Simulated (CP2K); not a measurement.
# BiCl3 (bismuth trichloride): PM3, part 2 of 2

CP2K 2026.2. The steps go on from the part before.

## Step 3: The distorted shape

The input, molecule.inp:

```
&global
    project molecule
    run_type ENERGY_FORCE
    print_level MEDIUM
&end global

&force_eval
    method QS
    &dft
        charge 0
        multiplicity 1
        # Quickstep
        &qs
            method PM3
            eps_default 1.0E-10
            &se
                &coulomb
                    cutoff [angstrom] 50
                    rc_range [angstrom] 0
                &end coulomb
                &exchange
                    cutoff [angstrom] 50
                    rc_range [angstrom] 0
                &end exchange
            &end se
        &end qs
        &poisson
            periodic NONE
            poisson_solver ANALYTIC
        &end poisson
        &scf
            scf_guess ATOMIC
            eps_scf 1.0E-06
            max_scf 80
            added_mos 4
            &diagonalization
                algorithm STANDARD
            &end diagonalization
            &mixing
                method DIRECT_P_MIXING
                alpha 0.4
            &end mixing
        &end scf
        # extra output
        &print
            &moments
                periodic F
                reference COM
                max_moment 1
            &end moments
            &mo ON
                energies T
                occupation_numbers T
                ndigits 6
                &each
                    qs_scf 0
                &end each
                add_last NUMERIC
            &end mo
            &hirshfeld OFF
            &end hirshfeld
        &end print
    &end dft
    # structure
    &subsys
        &cell
            abc [angstrom] 13.9 15.4 15.1
            periodic NONE
        &end cell
        &coord
            Cl     7.885958     8.401043     9.079090
            Bi     6.014042     7.913768     7.750162
            Cl     7.043200     5.999545     6.629090
            Cl     6.508372     9.400455     6.020910
        &end coord
    &end subsys
    # extra output
    &print
        &forces ON
        &end forces
    &end print
&end force_eval
```

Launch:

```sh
$ OMP_NUM_THREADS=1 cp2k.psmp -i molecule.inp > molecule.out 2>&1
```

The program printed:

```text
CP2K| version string:                                       CP2K version 2026.2
 CP2K| Input file name                                              molecule.inp

 GLOBAL| Basis set file name                                           BASIS_SET
 GLOBAL| Potential file name                                           POTENTIAL
 GLOBAL| Coordinate file name                                      __STD_INPUT__
 GLOBAL| Method name                                                        CP2K
 GLOBAL| Project name                                                   molecule
 GLOBAL| Run type                                                   ENERGY_FORCE
 GLOBAL| FFT library                                                       FFTW3
 GLOBAL| Diagonalization library                                       ScaLAPACK
 GLOBAL| Global print level                                               MEDIUM
 GLOBAL| Total number of message passing processes                             1
 GLOBAL| Number of threads for this process                                    1
 GLOBAL| CPU model name                                                  UNKNOWN

 CELL| Volume [angstrom^3]:                                          3232.306000
 CELL| Vector a [angstrom]:      13.900     0.000     0.000   |a| =    13.900000
 CELL| Vector b [angstrom]:       0.000    15.400     0.000   |b| =    15.400000
 CELL| Vector c [angstrom]:       0.000     0.000    15.100   |c| =    15.100000
 CELL| Angle (b,c), alpha [degree]:                                    90.000000
 CELL| Angle (a,c), beta  [degree]:                                    90.000000
 CELL| Angle (a,b), gamma [degree]:                                    90.000000
 CELL| Numerically orthorhombic:                                             YES
 CELL| Periodicity                                                          NONE

 GENERATE|  Preliminary Number of Bonds generated:                             0
 GENERATE|  Achieved consistency in connectivity generation.

                                   2008 - 2015

 SEMIEMPIRICAL|                             Coulomb Integral cutoff/taper values
 SEMIEMPIRICAL| Cutoff [a.u.]                                             94.486
 SEMIEMPIRICAL| Taper  [a.u.]                                             94.486
 SEMIEMPIRICAL| Range  [a.u.]                                              0.000

 SEMIEMPIRICAL|                            Exchange Integral cutoff/taper values
 SEMIEMPIRICAL| Cutoff [a.u.]                                             94.486
 SEMIEMPIRICAL| Taper  [a.u.]                                             94.486
 SEMIEMPIRICAL| Range  [a.u.]                                              0.000

 *** WARNING in qs_environment.F:2210 :: More added MOs requested than     ***
 *** available. The full set of unoccupied MOs will be used. Use           ***
 *** 'ADDED_MOS -1' to always use all available MOs and to get rid of this ***
 *** warning.                                                              ***

 ATOMIC KIND INFORMATION

  1. Atomic kind: Cl                                    Number of atoms:       3

     Orbital Basis Set                                           Chlorine_STO-6G

       Number of orbital shell sets:                                           2
       Number of orbital shells:                                               2
       Number of primitive Cartesian functions:                               12
       Number of Cartesian basis functions:                                    4
       Number of spherical basis functions:                                    4
       Norm type:                                                              2

     AE Potential information for                                       Chlorine
       Gaussian exponent of the core charge distribution:               2.040608
       Electronic configuration (s p d ...):                       2   5   0   0

  2. Atomic kind: Bi                                    Number of atoms:       1

     Orbital Basis Set                                            Bismuth_STO-6G

       Number of orbital shell sets:                                           2
       Number of orbital shells:                                               2
       Number of primitive Cartesian functions:                               12
       Number of Cartesian basis functions:                                    4
       Number of spherical basis functions:                                    4
       Norm type:                                                              2

     AE Potential information for                                        Bismuth
       Gaussian exponent of the core charge distribution:               0.938262
       Electronic configuration (s p d ...):                       2   3   0   0

 MOLECULE KIND INFORMATION

 All atoms are their own molecule, skipping detailed information

 TOTAL NUMBERS AND MAXIMUM NUMBERS

  Total number of            - Atomic kinds:                                   2
                             - Atoms:                                          4
                             - Shell sets:                                     8
                             - Shells:                                         8
                             - Primitive Cartesian functions:                 48
                             - Cartesian basis functions:                     16
                             - Spherical basis functions:                     16

  Maximum angular momentum of the orbital basis functions:                     1

 MODULE QUICKSTEP: ATOMIC COORDINATES IN ANGSTROM

   Atom Kind Element         X             Y             Z       Z(eff)     Mass
      1    1 Cl   17      7.885958      8.401043      9.079090   7.0000  35.4530
      2    2 Bi   83      6.014042      7.913768      7.750162   5.0000 208.9804
      3    1 Cl   17      7.043200      5.999545      6.629090   7.0000  35.4530
      4    1 Cl   17      6.508372      9.400455      6.020910   7.0000  35.4530

 SCF PARAMETERS         Density guess:                                    ATOMIC
                        --------------------------------------------------------
                        max_scf:                                              80
                        max_scf_history:                                       0
                        max_diis:                                              4
                        --------------------------------------------------------
                        eps_scf:                                        1.00E-06
                        eps_scf_history:                                0.00E+00
                        eps_diis:                                       1.00E-01
                        eps_eigval:                                     1.00E-05
                        --------------------------------------------------------
                        level_shift [a.u.]:                             0.000000
                        added MOs                                         3    0
                        --------------------------------------------------------
                        Mixing method:                           DIRECT_P_MIXING
                        --------------------------------------------------------
                        No outer SCF

 PW_GRID| Information for grid number                                          1
 PW_GRID| Cutoff [a.u.]                                                      1.0
 PW_GRID| spherical cutoff:                                                   NO
 PW_GRID|   Bounds   1             -6       5                Points:          12
 PW_GRID|   Bounds   2             -7       7                Points:          15
 PW_GRID|   Bounds   3             -7       7                Points:          15
 PW_GRID| Volume element (a.u.^3)   8.079         Volume (a.u.^3)     21812.6824
 PW_GRID| Grid span                                                    FULLSPACE

 POISSON| Solver                                                        ANALYTIC
 POISSON| Periodicity                                                       NONE

 Extrapolation method: initial_guess

 Number of electrons:                                                         26
 Number of occupied orbitals:                                                 13
 Number of molecular orbitals:                                                16

 Number of orbital functions:                                                 16
 Number of independent orbital functions:                                     16

 SCF WAVEFUNCTION OPTIMIZATION

  Step     Update method      Time    Convergence         Total energy    Change
  ------------------------------------------------------------------------------
     1 P_Mix/Diag. 0.40E+00    0.0     1.05733218       -36.4567221702 -3.65E+01
     2 P_Mix/Diag. 0.40E+00    0.0     0.44169878       -37.4422775864 -9.86E-01
     3 P_Mix/Diag. 0.40E+00    0.0     0.25924065       -38.0395312215 -5.97E-01
     4 P_Mix/Diag. 0.40E+00    0.0     0.17172220       -38.4207596647 -3.81E-01
     5 P_Mix/Diag. 0.40E+00    0.0     0.11051355       -38.6625711280 -2.42E-01
     6 P_Mix/Diag. 0.40E+00    0.0     0.06928930       -38.8133250041 -1.51E-01
     7 DIIS/Diag.  0.24E-02    0.0     0.06398424       -38.9060642633 -9.27E-02
     8 DIIS/Diag.  0.80E-03    0.0     0.00540191       -39.0493198433 -1.43E-01
     9 DIIS/Diag.  0.20E-02    0.0     0.00340080       -39.0492634562  5.64E-05
    10 DIIS/Diag.  0.11E-02    0.0     0.00576143       -39.0493027897 -3.93E-05
    11 DIIS/Diag.  0.94E-04    0.0     0.00038829       -39.0493269030 -2.41E-05
    12 DIIS/Diag.  0.13E-04    0.0     0.00003470       -39.0493270954 -1.92E-07
    13 DIIS/Diag.  0.72E-05    0.0     0.00004296       -39.0493270991 -3.72E-09
    14 DIIS/Diag.  0.84E-06    0.0     0.00000372       -39.0493271005 -1.42E-09
    15 DIIS/Diag.  0.47E-06    0.0     0.00000271       -39.0493271005 -2.65E-11
    16 DIIS/Diag.  0.16E-06    0.0     0.00000046       -39.0493271005 -7.32E-12

  *** SCF run converged in    16 steps ***

  Core-core repulsion energy [eV]:                           1091.62871014608140
  Core Hamiltonian energy [eV]:                             -1618.66489815766272
  Two-electron integral energy [eV]:                        -1071.10008212314665
  Electronic energy [eV]:                                   -2154.21493921923593

  Total energy [eV]:                                        -1062.58622907315453

  Atomic reference energy [eV]:                              1060.80625229715815
  Heat of formation [kcal/mol]:                               -41.04724283469760

 MO| EIGENVALUES AND OCCUPATION NUMBERS
 MO|
 MO|  Index      Eigenvalue [a.u.]        Eigenvalue [eV]             Occupation
 MO|      1              -2.016696             -54.877096               2.000000
 MO|      2              -2.014461             -54.816281               2.000000
 MO|      3              -1.999971             -54.421977               2.000000
 MO|      4              -0.501699             -13.651919               2.000000
 MO|      5              -0.470052             -12.790757               2.000000
 MO|      6              -0.469304             -12.770399               2.000000
 MO|      7              -0.455918             -12.406168               2.000000
 MO|      8              -0.400540             -10.899258               2.000000
 MO|      9              -0.398633             -10.847354               2.000000
 MO|     10              -0.395651             -10.766201               2.000000
 MO|     11              -0.388586             -10.573962               2.000000
 MO|     12              -0.387214             -10.536624               2.000000
 MO|     13              -0.386232             -10.509915               2.000000
 MO|     14              -0.071405              -1.943035               0.000000
 MO|     15              -0.058238              -1.584727               0.000000
 MO|     16              -0.052398              -1.425828               0.000000
 MO| Sum:                                                              26.000000
 MO| E(Fermi):           -0.386232 a.u.        -10.509915 eV
 MO| Band gap:            0.314827 a.u.          8.566880 eV

 POPULATION ANALYSIS

  # Atom   Element   Kind        Atomic population                    Net charge
       1      Cl        1                 7.321251                     -0.321251
       3      Cl        1                 7.316832                     -0.316832
       4      Cl        1                 7.319994                     -0.319994
       2      Bi        2                 4.041924                      0.958076
 # Total charge                          26.000000                      0.000000

 SE_DIPOLE| Dipole type                                             non-periodic
 SE_DIPOLE| Moment [a.u.]           2.23844179       0.05895891      -0.99384257
 SE_DIPOLE| Moment [Debye]          5.68955099       0.14985859      -2.52609561
 SE_DIPOLE| Derivative [a.u.]       0.00000000       0.00000000       0.00000000

 ENERGY| Total FORCE_EVAL ( QS ) energy [hartree]            -39.049327100545099

 FORCES| Atomic forces [hartree/bohr]
 FORCES|   Atom     x               y               z               |f|
 FORCES|      1  4.67404290E-03  2.06666772E-03  7.05655133E-03   8.71278998E-03
 FORCES|      2 -2.00902742E-03 -6.42761870E-03 -1.03596456E-04   6.73507280E-03
 FORCES|      3 -1.73634513E-03 -3.37247350E-03 -1.54666186E-05   3.79324546E-03
 FORCES|      4 -9.28670349E-04  7.73342448E-03 -6.93748825E-03   1.04305813E-02
 FORCES| Sum    -1.94289029E-16 -3.88578059E-16  0.00000000E+00
 FORCES| Total atomic force                                       4.34443477E-16

 MEMORY| Estimated peak process memory [MiB]                                 138

 -------------------------------------------------------------------------------
 ----                             MULTIGRID INFO                            ----
 -------------------------------------------------------------------------------
 total grid count     :           600              cutoff [a.u.]            1.00

 -------------------------------------------------------------------------------
 -                                                                             -
 -                                T I M I N G                                  -
 -                                                                             -
 -------------------------------------------------------------------------------
 SUBROUTINE                       CALLS  ASD         SELF TIME        TOTAL TIME
                                MAXIMUM       AVERAGE  MAXIMUM  AVERAGE  MAXIMUM
 CP2K                                 1  1.0    0.003    0.003    0.028    0.028
 qs_forces                            1  2.0    0.000    0.000    0.021    0.021
 qs_energies                          1  3.0    0.000    0.000    0.020    0.020
 scf_env_do_scf                       1  4.0    0.000    0.000    0.019    0.019
 scf_env_do_scf_inner_loop           16  5.0    0.001    0.001    0.019    0.019
 qs_scf_new_mos                      16  6.0    0.000    0.000    0.014    0.014
 calculate_dm_sparse                 16  7.0    0.000    0.000    0.009    0.009
 cp_dbcsr_plus_fm_fm_t               16  8.0    0.000    0.000    0.009    0.009
 dbcsr_multiply_generic              16  9.0    0.000    0.000    0.006    0.006
 rebuild_ks_matrix                   17  6.8    0.000    0.000    0.004    0.004
 build_se_fock_matrix                17  7.8    0.000    0.000    0.004    0.004
 qs_ks_update_qs_env                 16  6.0    0.000    0.000    0.004    0.004
 make_m2s                            32 10.0    0.000    0.000    0.003    0.003
 build_fock_matrix_coulomb           17  8.8    0.001    0.001    0.003    0.003
 qs_init_subsys                       1  2.0    0.000    0.000    0.003    0.003
 -------------------------------------------------------------------------------

 -------------------------------------------------------------------------------
```

Run time: 0.26 s. Hardware: 1 thread of Arm Neoverse V1, shared host.

## Step 4: Summary of results

What follows sums up all 2 parts.

At PM3:

```
                                                  quantity           value
                                 first shape: total energy    -39.05169 Eh
                                first shape: dipole moment          5.85 D
                                  first shape: HOMO energy       -10.55 eV
                                  first shape: LUMO energy        -2.18 eV
                                first shape: HOMO–LUMO gap         8.37 eV
                            first shape: heat of formation  -42.5 kcal/mol
                     first shape: largest force on an atom      0.095 eV/Å
                             distorted shape: total energy    -39.04933 Eh
                            distorted shape: dipole moment          6.23 D
                              distorted shape: HOMO energy       -10.51 eV
                              distorted shape: LUMO energy        -1.94 eV
                            distorted shape: HOMO–LUMO gap         8.57 eV
distorted shape: heat of formation at this unrelaxed shape  -41.0 kcal/mol
                 distorted shape: largest force on an atom      0.536 eV/Å
                    energy change with the atoms displaced        0.064 eV
```

In words: With the atoms displaced the energy rises by 0.06 eV (1.5 kcal/mol). The first shape isn't relaxed at this level, so the change isn't measured from a minimum.
